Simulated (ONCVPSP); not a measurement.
# Cl: generating and testing an ONCV potential

Do these settings give a usable potential? It is generated, then checked for transferability, scattering, ghosts and hardness.

The numbers are computed with ONCVPSP 4.0.1 (PBE, scalar-relativistic, spin-unpolarised reference atom).

## (1) The design

Typed settings, in words:

- element: chlorine (Cl, Z = 17)
- type: optimised norm-conserving Vanderbilt (ONCV)
- frozen core: [Ne]
- valence charge: 7
- reference configuration: 3s2 3p5
- partial waves: 3s: rc 1.40 bohr, ncon 3, nbas 7, qcut 4.5 1/bohr, 2 projectors, debl 3.2 Ha; 3p: rc 1.50 bohr, ncon 4, nbas 7, qcut 4.8 1/bohr, 2 projectors, debl 1.1 Ha; d scattering state at 0.03 Ha: rc 1.30 bohr, ncon 4, nbas 7, qcut 6.4 1/bohr, 1 projector
- local potential: polynomial inside 1.05 bohr (lpopt 5, dvloc0 1 Ha)
- core correction: not asked for

An earlier all-electron run gives the scale for the radii.

All-electron outer shells of the reference configuration (PBE, scalar-relativistic, ld1.x):

| shell | level (eV) | outermost node (bohr) | outermost maximum (bohr) |
| --- | --- | --- | --- |
| 2s | -252.70 | 0.12 | 0.36 |
| 2p | -191.63 | – | 0.30 |
| 3s | -20.69 | 0.55 | 1.29 |
| 3p | -8.59 | 0.53 | 1.43 |

## (2) The generation run

The input, Cl.dat:

```
# ATOM AND REFERENCE CONFIGURATION
# atsym  z   nc   nv     iexc    psfile
  Cl 17.00    3    2        4      upf
#
#   n    l    f
    1    0    2.00
    2    0    2.00
    2    1    6.00
    3    0    2.00
    3    1    5.00
#
# PSEUDOPOTENTIAL AND OPTIMIZATION
# lmax
    2
#
#   l,   rc,      ep,       ncon, nbas, qcut
    0    1.40    0.00    3    7    4.50
    1    1.50    0.00    4    7    4.80
    2    1.30    0.03    4    7    6.40
#
# LOCAL POTENTIAL
# lloc, lpopt,  rc(5),   dvloc0
    4    5    1.05    1.00
#
# VANDERBILT-KLEINMAN-BYLANDER PROJECTORs
# l, nproj, debl
    0    2    3.20
    1    2    1.10
    2    1    2.70
#
# MODEL CORE CHARGE
# icmod, fcfact, rcfact
    0    0.00    0.00
#
# LOG DERIVATIVE ANALYSIS
# epsh1, epsh2, depsh
   -2.00    5.00    0.02
#
# OUTPUT GRID
# rlmax, drl
    6.00    0.01
#
# TEST CONFIGURATIONS
# ncnf
    4
# nvcnf
#   n    l    f
    2
    3    0    2.00
    3    1    4.00
#
    2
    3    0    2.00
    3    1    3.00
#
    2
    3    0    2.00
    3    1    2.00
#
    2
    3    0    2.00
    3    1    1.00
#
```

Run with:

```bash
$ oncvpsp.x < Cl.dat > Cl.out
```

Output in Cl.out (without the consistency checks and plot data):

```text
ONCVPSP  (Optimized Norm-Conservinng Vanderbilt PSeudopotential)
scalar-relativistic version 4.0.1

#   n    l    f        energy (Ha)
    1    0    2.00    -1.0110868E+02
    2    0    2.00    -9.2864454E+00
    2    1    6.00    -7.0422518E+00
    3    0    2.00    -7.6041725E-01
    3    1    5.00    -3.1586689E-01

Reference configufation results
  iterations    23
  all-electron total energy (Ha)   -4.61433302D+02

Begin loop to  construct optimized pseudo wave functions
and semi-local pseudopoentials for all angular momenta

   Wellstate for l =  0  n =  5
     eigenvalue =   2.4396
     asymptotic potential =   2.9396
     half-point radius =  3.2299

Calculating optimized projector #   1

 for l=   0

    Fraction of norm inside rc  0.460664
    Optimizing pswf for qcut=   4.50 a_B^-1,  ecut=  10.14 Ha
    Residual kinetic energy error=  4.57D-03 Ha

    Energy error per electron        Cutoff
         Ha          eV             Ha
         0.01000     0.27211        8.60
         0.00100     0.02721       35.60
         0.00010     0.00272       76.14

Calculating optimized projector #   2

 for l=   0

    Fraction of norm inside rc  0.082630
    Optimizing pswf for qcut=   4.50 a_B^-1,  ecut=  10.14 Ha
    Residual kinetic energy error=  1.07D-02 Ha

    Energy error per electron        Cutoff
         Ha          eV             Ha
         0.01000     0.27211       10.30
         0.00100     0.02721       23.59
         0.00010     0.00272       62.51
         0.00001     0.00027       83.76

   Wellstate for l =  1  n =  4
     eigenvalue =   0.7841
     asymptotic potential =   1.2841
     half-point radius =  3.6118

Calculating optimized projector #   1

 for l=   1

    Fraction of norm inside rc  0.387285
    Optimizing pswf for qcut=   4.80 a_B^-1,  ecut=  11.53 Ha
    Residual kinetic energy error=  4.62D-04 Ha

    Energy error per electron        Cutoff
         Ha          eV             Ha
         0.01000     0.27211        5.24
         0.00100     0.02721        7.58
         0.00010     0.00272       43.79
         0.00001     0.00027       61.98

Calculating optimized projector #   2

 for l=   1

    Fraction of norm inside rc  0.160932
    Optimizing pswf for qcut=   4.80 a_B^-1,  ecut=  11.53 Ha
    Residual kinetic energy error=  3.12D-04 Ha

    Energy error per electron        Cutoff
         Ha          eV             Ha
         0.01000     0.27211        5.53
         0.00100     0.02721        7.73
         0.00010     0.00272       25.65
         0.00001     0.00027       81.12

   Wellstate for l =  2  n =  3
     eigenvalue =   0.0300
     asymptotic potential =   0.5300
     half-point radius = 60.9195

Calculating optimized projector #   1

 for l=   2

    Fraction of norm inside rc  0.000091
    Optimizing pswf for qcut=   6.41 a_B^-1,  ecut=  20.54 Ha
    Residual kinetic energy error=  2.84D-06 Ha

    Energy error per electron        Cutoff
         Ha          eV             Ha
         0.01000     0.27211        0.01
         0.00100     0.02721        0.25
         0.00010     0.00272        5.46
         0.00001     0.00027       15.15

Construct Vanderbilt / Kleinmman-Bylander projectors

B matrix Hermiticity error, ll=   0
   1   2   -2.1820E-04

  Orthonormal projector coefficients  8.6305E+00  2.0814E+00

B matrix Hermiticity error, ll=   1
   1   2    6.3209E-05

  Orthonormal projector coefficients  3.4868E+00  1.0409E+00

Pseudoatom total energy  -14.933193

Diagnostic tests using Vanderbilt-Kleinman-Bylander pseudopotentials
  1 or more projectors used as specified by nproj input data

   l    rcore       rmatch      e in        delta e   norm test  slope test

   0   1.4043791   1.4470191  -0.7604173   0.0001105   1.0000778   1.0006127
   0   1.4043791   1.4470191   2.4395827  -0.0000041   1.0003345   1.0003345

   1   1.5088989   1.5547123  -0.3158669  -0.0000020   1.0000373   1.0000689
   1   1.5088989   1.5547123   0.7841331   0.0000028   1.0001379   1.0001379

   2   1.3070993   1.3467857   0.0300000   0.0000155   1.0000026   1.0000026

 Testing for bound ghosts
   n   l    E NL Schr. Eq   E Basis Diag.   E Cutoff

   1   0       -0.760307       -0.756247     94.83

   2   1       -0.315869       -0.304370     97.07

 Testing for highly-localized positive-energy ghosts
       l    <radius>/rc     E Basis Diag.   E Cutoff

       0        0.969901        8.842681     94.83  WARNING - GHOST(+)

Test configuration 0

   n   l     f        eae           eps        diff
   1   0  2.0000 -101.10868280
   2   0  2.0000   -9.28644538
   2   1  6.0000   -7.04225176
   3   0  2.0000   -0.76041725   -0.76030676    1.10D-04
   3   1  5.0000   -0.31586689   -0.31586892   -2.03D-06

    Total energies and differences
      AE_ref= -4.61433302D+02  AE_tst= -4.61433302D+02  dif=  0.00D+00
      PS_ref= -1.49331933D+01  PS_tst= -1.49331933D+01  dif= -5.33D-15
      PSP excitation error=  5.33D-15

Test configuration 1

   n   l     f        eae           eps        diff
   1   0  2.0000 -101.58997250
   2   0  2.0000   -9.75782389
   2   1  6.0000   -7.51474620
   3   0  2.0000   -1.17943899   -1.17937269    6.63D-05
   3   1  4.0000   -0.71388463   -0.71374426    1.40D-04

    Total energies and differences
      AE_ref= -4.61433302D+02  AE_tst= -4.60923400D+02  dif=  5.10D-01
      PS_ref= -1.49331933D+01  PS_tst= -1.44232905D+01  dif=  5.10D-01
      PSP excitation error=  1.07D-07

Test configuration 2

   n   l     f        eae           eps        diff
   1   0  2.0000 -102.16287788
   2   0  2.0000  -10.31132582
   2   1  6.0000   -8.07035097
   3   0  2.0000   -1.65066312   -1.65040562    2.58D-04
   3   1  3.0000   -1.16439521   -1.16361080    7.84D-04

    Total energies and differences
      AE_ref= -4.61433302D+02  AE_tst= -4.59988241D+02  dif=  1.45D+00
      PS_ref= -1.49331933D+01  PS_tst= -1.34884625D+01  dif=  1.44D+00
      PSP excitation error=  3.31D-04

Test configuration 3

   n   l     f        eae           eps        diff
   1   0  2.0000 -102.81896836
   2   0  2.0000  -10.93703232
   2   1  6.0000   -8.69929363
   3   0  2.0000   -2.16371979   -2.16268823    1.03D-03
   3   1  2.0000   -1.65791535   -1.65547971    2.44D-03

    Total energies and differences
      AE_ref= -4.61433302D+02  AE_tst= -4.58580469D+02  dif=  2.85D+00
      PS_ref= -1.49331933D+01  PS_tst= -1.20820908D+01  dif=  2.85D+00
      PSP excitation error=  1.73D-03

Test configuration 4

   n   l     f        eae           eps        diff
   1   0  2.0000 -103.55345251
   2   0  2.0000  -11.62888412
   2   1  6.0000   -9.39564964
   3   0  2.0000   -2.71129017   -2.70830508    2.99D-03
   3   1  1.0000   -2.18760453   -2.18172815    5.88D-03

    Total energies and differences
      AE_ref= -4.61433302D+02  AE_tst= -4.56660580D+02  dif=  4.77D+00
      PS_ref= -1.49331933D+01  PS_tst= -1.01660343D+01  dif=  4.77D+00
      PSP excitation error=  5.56D-03
```

It took 3.1 s on 1 thread of Intel Xeon Platinum 8375C at 2.90GHz, shared host.

All-electron and pseudo partial waves u(r) = r·R(r), from the program's wave files:

```tsv
r (bohr)	3s AE	3s PS	3p AE	3p PS
0.075	0.1826	0.0420	-0.1333	0.0057
0.150	-0.1258	0.0845	-0.2910	0.0228
0.225	-0.3615	0.1284	-0.3579	0.0511
0.300	-0.4358	0.1754	-0.3366	0.0898
0.375	-0.3804	0.2270	-0.2546	0.1378
0.450	-0.2453	0.2843	-0.1384	0.1932
0.525	-0.0720	0.3469	-0.0077	0.2535
0.600	0.1103	0.4133	0.1239	0.3165
0.675	0.2836	0.4809	0.2483	0.3803
0.750	0.4379	0.5475	0.3607	0.4434
0.825	0.5685	0.6116	0.4589	0.5048
0.900	0.6747	0.6726	0.5427	0.5634
0.975	0.7571	0.7303	0.6120	0.6178
1.050	0.8171	0.7833	0.6675	0.6663
1.125	0.8570	0.8291	0.7100	0.7070
1.200	0.8793	0.8631	0.7407	0.7384
1.275	0.8870	0.8813	0.7611	0.7600
1.350	0.8825	0.8818	0.7726	0.7723
1.425	0.8682	0.8681	0.7764	0.7764
1.500	0.8462	0.8462	0.7739	0.7738
1.575	0.8184	0.8184	0.7659	0.7659
1.650	0.7863	0.7863	0.7537	0.7536
1.725	0.7513	0.7513	0.7379	0.7379
1.800	0.7145	0.7144	0.7195	0.7194
1.875	0.6766	0.6766	0.6989	0.6989
1.950	0.6384	0.6384	0.6768	0.6768
```

## (3) The configuration tests of the same run

Energies count from the reference configuration 3s2 3p5; the error is all-electron less pseudo.

```csv
valence configuration,charge,ΔE all-electron (eV),error AE − PS (meV)
3s2 3p4,+1,13.875,0.0
3s2 3p3,+2,39.322,+9.0
3s2 3p2,+3,77.630,+47
3s2 3p1,+4,129.872,+151
```

## (4) Logarithmic derivatives

Taken from the files of the generation run. The phase is arctan(r·R′/R) of the radial function R, unwrapped, with energies in Ha. A pole is an energy at which the radial function vanishes at the test radius. The pseudo phase is shifted by a multiple of π to meet the all-electron one at the reference energy. Levels narrower than the energy grid can be missing from the poles. The last column is the largest difference on the grid between −0.5 and +0.5 Ha.

| channel | radius (bohr) | reference (Ha) | poles AE | poles PS | window around the reference with phases within 0.05 rad (Ha) | largest difference near zero (rad) |
| --- | --- | --- | --- | --- | --- | --- |
| s | 1.42 | -0.76 | 2.22 | 2.22 | the whole range | 0.000 |
| p | 1.53 | -0.32 | 2.09 | 2.09 | below 4.8 | 0.000 |
| d | 1.32 | 0.03 | 3.54 | 3.77 | below 4.7 | 0.001 |

Phases (rad) along the scan:

```tsv
E (Ha)	d AE	d PS	s AE	s PS
-1.98	1.006	1.007	0.272	0.270
-1.62	0.929	0.931	-0.133	-0.134
-1.26	0.825	0.826	-0.544	-0.544
-0.90	0.676	0.677	-0.857	-0.857
-0.54	0.458	0.459	-1.067	-1.066
-0.18	0.146	0.146	-1.207	-1.207
0.18	-0.241	-0.240	-1.305	-1.305
0.54	-0.612	-0.610	-1.377	-1.378
0.90	-0.894	-0.890	-1.434	-1.434
1.26	-1.089	-1.084	-1.479	-1.479
1.62	-1.226	-1.219	-1.517	-1.517
1.98	-1.325	-1.315	-1.551	-1.551
2.34	-1.400	-1.389	-1.581	-1.581
2.70	-1.460	-1.447	-1.609	-1.609
3.06	-1.511	-1.494	-1.637	-1.637
3.42	-1.556	-1.535	-1.665	-1.665
3.78	-1.598	-1.572	-1.694	-1.695
4.14	-1.638	-1.605	-1.726	-1.728
4.50	-1.679	-1.638	-1.761	-1.766
4.86	-1.724	-1.670	-1.803	-1.813
```

## (5) Convergence and ghost test

From the same output: the cutoffs (Ha) at which the residual kinetic energy of the hardest occupied pseudo-wave falls to 1 and 0.1 mHa per electron are 36 Ha and 76 Ha.

The program's own ghost test: no bound ghost flagged; GHOST(+) flagged for s at 240.6 eV.

Cutoff (Ha) at which the first wave of each channel reaches a given error (Ha per electron):

```tsv
error	s	p	d
1.0e-02	8.6	5.2	0.0
3.2e-03	11.6	6.4	0.1
1.0e-03	35.6	7.6	0.2
3.2e-04	63.9	14.4	1.9
1.0e-04	76.1	43.8	5.5
3.2e-05	104.5	55.9	10.3
```

## (6) Results

```
                                                quantity                  value
  cutoffs for 1 and 0.1 mHa per electron, occupied waves        36 Ha and 76 Ha
                                            bound ghosts             none found
                                          GHOST(+) flags            s at 241 eV
                            largest test error (AE − PS)  +151 meV, for 3s2 3p1
largest phase difference near zero energy, channels read              0.001 rad
```

**Reading.** By total energies transferability is fair for so large an energy: the largest error is 151 meV on 129.9 eV, for 3s2 3p1. That test lies far up in energy; among those under 40 eV, nearer to bonding, the largest error is 9.0 meV. It counts as hard, with 36 Ha needed at the looser tolerance. At the looser tolerance the 3s wave is the slowest; 3p needs 8 Ha. It is free of bound ghosts as far as tested. Near zero energy the phases of the channels with partial waves agree within 0.001 rad. The program also flags highly localised states, GHOST(+) (s). These are tests on the free atom; a crystal test is still owed.
